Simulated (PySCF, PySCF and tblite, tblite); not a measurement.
# triethylamine (C6H15N): conformers and averaged spectra, part 2 of 3

PySCF and tblite. Atoms count from 0. Earlier steps stand in the parts before.

### 4 GFN2-xTB relaxation, conformer 5

The job: settings as JSON, then the geometry in Å.

```
{"job": {"xc": "GFN2-xTB", "basis": "xTB", "kind": "relax"}, "charge": 0, "multiplicity": 1}
C     -1.924400    -1.629600     0.682800
C     -0.822200    -1.281100    -0.308700
N      0.245000    -0.426900     0.268600
C     -0.254800     0.880800     0.750200
C     -0.859200     1.810100    -0.274200
C      1.350300    -0.317900    -0.689400
C      2.585800     0.390200    -0.126600
H     -2.578900    -2.389700     0.257800
H     -1.522700    -2.023500     1.622800
H     -2.562600    -0.758900     0.913400
H     -1.252100    -0.849100    -1.208300
H     -0.369400    -2.243200    -0.597600
H     -0.998200     0.708100     1.561200
H      0.562700     1.397600     1.271500
H     -1.737400     1.380300    -0.764800
H     -0.134900     2.086800    -1.040500
H     -1.183200     2.741300     0.206900
H      1.675800    -1.335000    -0.963900
H      1.043900     0.178100    -1.610000
H      3.429400     0.285800    -0.812900
H      2.408800     1.464100     0.026100
H      2.887800    -0.049000     0.834700
```

Output:

```text
step      E/eV     max force
  0    -637.07269    1.058
  1    -637.12421    0.364
  2    -637.13511    0.307
  3    -637.15084    0.265
  4    -637.16197    0.234
  5    -637.16829    0.135
  6    -637.17005    0.078
  7    -637.17089    0.056
  8    -637.17154    0.063
  9    -637.17206    0.051
 10    -637.17250    0.047
 11    -637.17294    0.045
 12    -637.17347    0.053
 13    -637.17403    0.052
 14    -637.17452    0.042
 15    -637.17489    0.037
 16    -637.17489    0.037
 17    -637.17505    0.035
 18    -637.17541    0.032
 19    -637.17553    0.028
 20    -637.17575    0.027
 21    -637.17590    0.028
 22    -637.17608    0.027
 23    -637.17623    0.026
 24    -637.17644    0.031
 25    -637.17673    0.039
 26    -637.17711    0.044
 27    -637.17751    0.045
 28    -637.17785    0.036
 29    -637.17812    0.031
 30    -637.17835    0.033
 31    -637.17854    0.026
 32    -637.17870    0.026
 33    -637.17885    0.027
 34    -637.17898    0.023
 35    -637.17909    0.024
 36    -637.17918    0.019
 37    -637.17925    0.017
 38    -637.17932    0.019
 39    -637.17939    0.018
 40    -637.17946    0.023
 41    -637.17952    0.020
 42    -637.17955    0.013
 43    -637.17957    0.013
 44    -637.17959    0.012
 45    -637.17961    0.015
 46    -637.17964    0.012
 47    -637.17966    0.011
 48    -637.17968    0.009
 49    -637.17971    0.015
 50    -637.17973    0.016
 51    -637.17976    0.010
 52    -637.17977    0.008
 53    -637.17978    0.006
 54    -637.17979    0.008
 55    -637.17980    0.008
 56    -637.17981    0.006
 57    -637.17982    0.005
 58    -637.17982    0.004
```

Hardware: 1 thread of Arm Neoverse V1, shared host.

The energy fell by 0.107 eV, and the atoms moved 0.07 Å (root mean square).

### 5 Shieldings, conformer 1: PBE0/pcSseg-1 in chloroform

The job: settings as JSON, then the geometry in Å.

```
{"job": {"xc": "PBE0", "basis": "pcSseg-1", "solvent": "chloroform", "kind": "nmr", "pop": true}, "charge": 0, "multiplicity": 1}
C      2.353649    -0.391966     0.098339
C      1.029656     0.176052    -0.400931
N     -0.004052     0.169291     0.620296
C     -0.381233    -1.146760     1.098984
C     -1.033017    -2.084821     0.074492
C     -1.135198     1.009966     0.262016
C     -0.864022     2.476346     0.592245
H      2.602753     0.047812     1.060341
H      2.311663    -1.472612     0.206360
H      3.142944    -0.154344    -0.611105
H      0.716721    -0.362028    -1.313627
H      1.190468     1.219664    -0.680148
H      0.514263    -1.623488     1.502754
H     -1.072682    -0.996061     1.933596
H     -1.323717    -3.011780     0.562280
H     -0.341007    -2.324898    -0.728907
H     -1.921170    -1.627912    -0.356213
H     -1.396248     0.916831    -0.805814
H     -1.999546     0.683535     0.844943
H     -1.760339     3.066794     0.417658
H     -0.576610     2.569048     1.635889
H     -0.063686     2.880717    -0.021449
```

Output:

```text
coarse grid: 16880 points
cycle   1  E = -291.9183443604  dE =  5.003e-01  |g| = 4.407e-01  |ddm| = 3.858e+00
cycle   2  E = -291.9154732356  dE =  2.871e-03  |g| = 4.649e-01  |ddm| = 8.556e-01
cycle   3  E = -291.9714277665  dE = -5.595e-02  |g| = 3.794e-02  |ddm| = 4.513e-01
cycle   4  E = -291.9715984308  dE = -1.707e-04  |g| = 2.418e-02  |ddm| = 5.082e-02
cycle   5  E = -291.9717161513  dE = -1.177e-04  |g| = 4.963e-03  |ddm| = 2.635e-02
cycle   6  E = -291.9717210774  dE = -4.926e-06  |g| = 6.757e-04  |ddm| = 4.580e-03
final grid: 158824 points
cycle   7  E = -292.0141330325  dE = -5.567e-05  |g| = 1.001e-02  |ddm| = 3.251e-02
cycle   8  E = -292.0141272835  dE =  5.749e-06  |g| = 1.109e-02  |ddm| = 1.917e-02
cycle   9  E = -292.0141592080  dE = -3.192e-05  |g| = 5.872e-04  |ddm| = 1.034e-02
cycle  10  E = -292.0141592632  dE = -5.520e-08  |g| = 3.051e-04  |ddm| = 8.139e-04
cycle  11  E = -292.0141592820  dE = -1.878e-08  |g| = 3.928e-05  |ddm| = 2.736e-04
cycle  12  E = -292.0141592822  dE = -2.751e-10  |g| = 1.354e-05  |ddm| = 4.327e-05
converged SCF energy = -292.0141592822

GIAO shielding tensors (ppm)
atom      isotropic    diamagn.    paramagn.     s11        s22        s33       span
  0 C      171.275     248.061     -76.785    153.252    172.498    188.076     34.824
  1 C      143.557     248.897    -105.340    112.820    146.401    171.451     58.631
  2 N      205.725     326.815    -121.090    174.046    192.184    250.945     76.899
  3 C      137.755     246.153    -108.397    114.091    129.010    170.165     56.075
  4 C      181.978     250.478     -68.500    172.713    184.188    189.032     16.320
  5 C      134.336     248.002    -113.665    113.265    118.643    171.101     57.836
  6 C      170.106     246.593     -76.487    148.255    173.727    188.334     40.079
  7 H       30.836      30.715       0.120     26.759     28.811     36.937     10.178
  8 H       30.299      31.135      -0.836     25.487     29.846     35.562     10.075
  9 H       30.535      29.027       1.508     26.106     27.573     37.927     11.821
 10 H       29.142      33.721      -4.579     25.380     28.354     33.693      8.313
 11 H       29.145      33.963      -4.818     22.941     30.749     33.744     10.803
 12 H       28.462      32.680      -4.217     23.517     28.694     33.176      9.659
 13 H       28.970      32.271      -3.301     23.040     29.192     34.679     11.639
 14 H       31.376      29.229       2.147     27.189     27.897     39.044     11.855
 15 H       30.432      31.967      -1.535     24.922     30.667     35.708     10.786
 16 H       30.824      31.732      -0.908     25.591     30.682     36.200     10.609
 17 H       29.195      33.040      -3.845     24.306     29.592     33.687      9.381
 18 H       29.188      32.992      -3.804     23.281     30.294     33.990     10.710
 19 H       30.741      28.426       2.316     26.127     27.740     38.357     12.230
 20 H       30.790      30.215       0.575     26.831     28.917     36.622      9.791
 21 H       30.327      30.884      -0.557     25.522     30.099     35.362      9.840
```

Run time: 29 s. Hardware: 1 thread of Arm Neoverse V1, shared host; peak memory 1 GiB.

In short: HOMO -5.84 eV, LUMO 1.56 eV; dipole 0.82 D.

### 6 Shieldings, conformer 2: PBE0/pcSseg-1 in chloroform

The job: settings as JSON, then the geometry in Å.

```
{"job": {"xc": "PBE0", "basis": "pcSseg-1", "solvent": "chloroform", "kind": "nmr", "pop": false}, "charge": 0, "multiplicity": 1}
C      0.185407     1.659191     1.766508
C     -0.053208     1.468866     0.271671
N      0.045232     0.068504    -0.104062
C      1.415995    -0.376672    -0.290760
C      1.576228    -1.846090     0.087251
C     -0.825030    -0.286026    -1.212609
C     -2.252161    -0.539422    -0.736396
H      0.040836     2.702392     2.037492
H     -0.514550     1.046603     2.327802
H      1.194528     1.367527     2.045492
H      0.652578     2.094092    -0.303372
H     -1.061641     1.814830     0.037832
H      1.757325    -0.217085    -1.328955
H      2.059865     0.218025     0.359695
H      1.242083    -1.997748     1.109791
H      2.620074    -2.140304     0.008183
H      0.987364    -2.487341    -0.563317
H     -0.823443     0.493064    -1.995464
H     -0.445546    -1.204206    -1.664463
H     -2.870085    -0.869376    -1.568148
H     -2.248999    -1.309473     0.029927
H     -2.693263     0.360032    -0.314947
```

Output:

```text
coarse grid: 16880 points
cycle   1  E = -291.9172036458  dE =  5.011e-01  |g| = 4.448e-01  |ddm| = 3.855e+00
cycle   2  E = -291.9116619136  dE =  5.542e-03  |g| = 4.801e-01  |ddm| = 8.816e-01
cycle   3  E = -291.9712475388  dE = -5.959e-02  |g| = 4.046e-02  |ddm| = 4.821e-01
cycle   4  E = -291.9714104796  dE = -1.629e-04  |g| = 2.878e-02  |ddm| = 5.556e-02
cycle   5  E = -291.9715792302  dE = -1.688e-04  |g| = 3.183e-03  |ddm| = 2.809e-02
cycle   6  E = -291.9715812806  dE = -2.050e-06  |g| = 2.112e-04  |ddm| = 2.524e-03
final grid: 158824 points
cycle   7  E = -292.0147864743  dE = -6.167e-05  |g| = 9.954e-03  |ddm| = 3.595e-02
cycle   8  E = -292.0147801997  dE =  6.275e-06  |g| = 1.115e-02  |ddm| = 2.025e-02
cycle   9  E = -292.0148124939  dE = -3.229e-05  |g| = 8.735e-04  |ddm| = 1.108e-02
cycle  10  E = -292.0148126347  dE = -1.408e-07  |g| = 3.043e-04  |ddm| = 1.015e-03
cycle  11  E = -292.0148126530  dE = -1.834e-08  |g| = 2.925e-05  |ddm| = 2.419e-04
cycle  12  E = -292.0148126532  dE = -1.900e-10  |g| = 3.811e-06  |ddm| = 4.166e-05
converged SCF energy = -292.0148126532

GIAO shielding tensors (ppm)
atom      isotropic    diamagn.    paramagn.     s11        s22        s33       span
  0 C      169.168     247.758     -78.591    148.503    170.933    188.067     39.564
  1 C      135.913     247.768    -111.856    109.290    127.639    170.809     61.518
  2 N      195.550     326.448    -130.897    181.656    202.411    202.584     20.928
  3 C      135.930     247.771    -111.842    109.336    127.618    170.834     61.498
  4 C      169.162     247.757     -78.594    148.428    170.972    188.086     39.658
  5 C      135.914     247.774    -111.860    109.304    127.624    170.814     61.510
  6 C      169.162     247.757     -78.596    148.468    170.946    188.071     39.602
  7 H       30.725      28.828       1.897     26.193     27.511     38.472     12.279
  8 H       30.763      31.377      -0.613     26.813     29.328     36.149      9.336
  9 H       30.425      31.332      -0.907     25.847     30.087     35.342      9.495
 10 H       29.489      32.189      -2.700     25.011     28.622     34.835      9.825
 11 H       29.234      33.417      -4.183     23.953     30.101     33.650      9.697
 12 H       29.489      32.186      -2.698     25.017     28.616     34.832      9.815
 13 H       29.236      33.414      -4.179     23.957     30.093     33.658      9.701
 14 H       30.767      31.384      -0.617     26.817     29.337     36.147      9.330
 15 H       30.726      28.834       1.892     26.194     27.511     38.473     12.280
 16 H       30.423      31.329      -0.906     25.845     30.079     35.344      9.499
 17 H       29.489      32.187      -2.698     25.013     28.618     34.835      9.822
 18 H       29.235      33.418      -4.182     23.955     30.096     33.654      9.699
 19 H       30.725      28.831       1.895     26.193     27.511     38.472     12.279
 20 H       30.765      31.381      -0.616     26.815     29.331     36.149      9.335
 21 H       30.424      31.331      -0.907     25.845     30.086     35.341      9.496
```

It took 27 s on 1 thread of Arm Neoverse V1, shared host; peak memory 1.1 GiB.

In short: HOMO -5.92 eV, LUMO 1.71 eV; dipole 0.82 D.

### 7 Shieldings, conformer 3: PBE0/pcSseg-1 in chloroform

The job: settings as JSON, then the geometry in Å.

```
{"job": {"xc": "PBE0", "basis": "pcSseg-1", "solvent": "chloroform", "kind": "nmr", "pop": false}, "charge": 0, "multiplicity": 1}
C      1.984425    -0.190386    -0.365296
C      0.681281    -0.234239    -1.175638
N     -0.561716    -0.028618    -0.459950
C     -0.751998    -0.837637     0.727153
C     -0.827052    -2.324705     0.390395
C     -1.021764     1.336481    -0.344883
C     -0.261705     2.264341     0.613675
H      2.082809     0.741506     0.183787
H      2.031291    -1.014203     0.342518
H      2.828539    -0.279790    -1.045330
H      0.620119    -1.211180    -1.668737
H      0.726889     0.523107    -1.962065
H      0.030644    -0.677752     1.487360
H     -1.704881    -0.534423     1.170127
H      0.138368    -2.708069     0.071990
H     -1.545916    -2.485497    -0.408448
H     -1.144548    -2.884273     1.267092
H     -1.003589     1.773297    -1.348190
H     -2.068815     1.291835    -0.026090
H      0.737760     2.476275     0.243061
H     -0.796034     3.207226     0.705275
H     -0.184517     1.816086     1.601345
```

Output:

```text
coarse grid: 16880 points
cycle   1  E = -291.9152452104  dE =  5.052e-01  |g| = 4.413e-01  |ddm| = 3.865e+00
cycle   2  E = -291.9121373226  dE =  3.108e-03  |g| = 4.669e-01  |ddm| = 8.678e-01
cycle   3  E = -291.9683271913  dE = -5.619e-02  |g| = 3.947e-02  |ddm| = 4.592e-01
cycle   4  E = -291.9685544113  dE = -2.272e-04  |g| = 2.069e-02  |ddm| = 5.221e-02
cycle   5  E = -291.9686382589  dE = -8.385e-05  |g| = 6.525e-03  |ddm| = 2.643e-02
cycle   6  E = -291.9686468739  dE = -8.615e-06  |g| = 8.665e-04  |ddm| = 6.198e-03
final grid: 158824 points
cycle   7  E = -292.0116167655  dE = -6.790e-05  |g| = 1.025e-02  |ddm| = 3.860e-02
cycle   8  E = -292.0116100214  dE =  6.744e-06  |g| = 1.151e-02  |ddm| = 2.005e-02
cycle   9  E = -292.0116441983  dE = -3.418e-05  |g| = 6.252e-04  |ddm| = 1.095e-02
cycle  10  E = -292.0116442614  dE = -6.316e-08  |g| = 3.157e-04  |ddm| = 8.741e-04
cycle  11  E = -292.0116442814  dE = -1.995e-08  |g| = 6.180e-05  |ddm| = 3.275e-04
cycle  12  E = -292.0116442821  dE = -7.261e-10  |g| = 1.431e-05  |ddm| = 6.349e-05
converged SCF energy = -292.0116442821

GIAO shielding tensors (ppm)
atom      isotropic    diamagn.    paramagn.     s11        s22        s33       span
  0 C      173.902     250.755     -76.854    153.923    181.455    186.326     32.403
  1 C      139.887     246.215    -106.328    111.903    135.685    172.072     60.169
  2 N      216.461     328.463    -112.002    177.408    220.889    251.087     73.679
  3 C      142.330     247.852    -105.522    120.992    134.797    171.201     50.209
  4 C      171.282     247.582     -76.300    151.595    174.110    188.140     36.545
  5 C      128.300     244.834    -116.535    104.184    110.662    170.054     65.869
  6 C      173.377     250.551     -77.173    158.573    177.729    183.829     25.255
  7 H       30.857      32.570      -1.713     25.796     30.806     35.969     10.172
  8 H       30.138      32.201      -2.064     25.317     30.347     34.749      9.433
  9 H       30.972      29.649       1.323     26.949     27.593     38.375     11.425
 10 H       28.318      32.288      -3.970     23.103     28.049     33.801     10.697
 11 H       28.943      32.373      -3.429     23.974     28.785     34.071     10.097
 12 H       28.490      33.554      -5.063     24.455     28.584     32.432      7.976
 13 H       29.329      32.794      -3.465     23.716     29.897     34.374     10.658
 14 H       30.290      31.149      -0.859     25.340     30.344     35.185      9.845
 15 H       30.835      30.266       0.569     26.867     28.527     37.112     10.245
 16 H       30.602      28.704       1.898     26.278     27.519     38.010     11.732
 17 H       28.595      31.556      -2.961     23.307     28.365     34.115     10.808
 18 H       28.626      31.731      -3.104     22.703     28.835     34.341     11.638
 19 H       30.676      31.728      -1.053     26.073     30.605     35.348      9.275
 20 H       31.131      29.128       2.004     26.698     27.937     38.759     12.062
 21 H       30.365      32.022      -1.657     25.955     30.679     34.460      8.504
```

It took 27 s on 1 thread of Arm Neoverse V1, shared host; peak memory 0.99 GiB.

This run: HOMO -5.63 eV, LUMO 1.51 eV; dipole 0.68 D.

(Continued in part 3 of 3.)
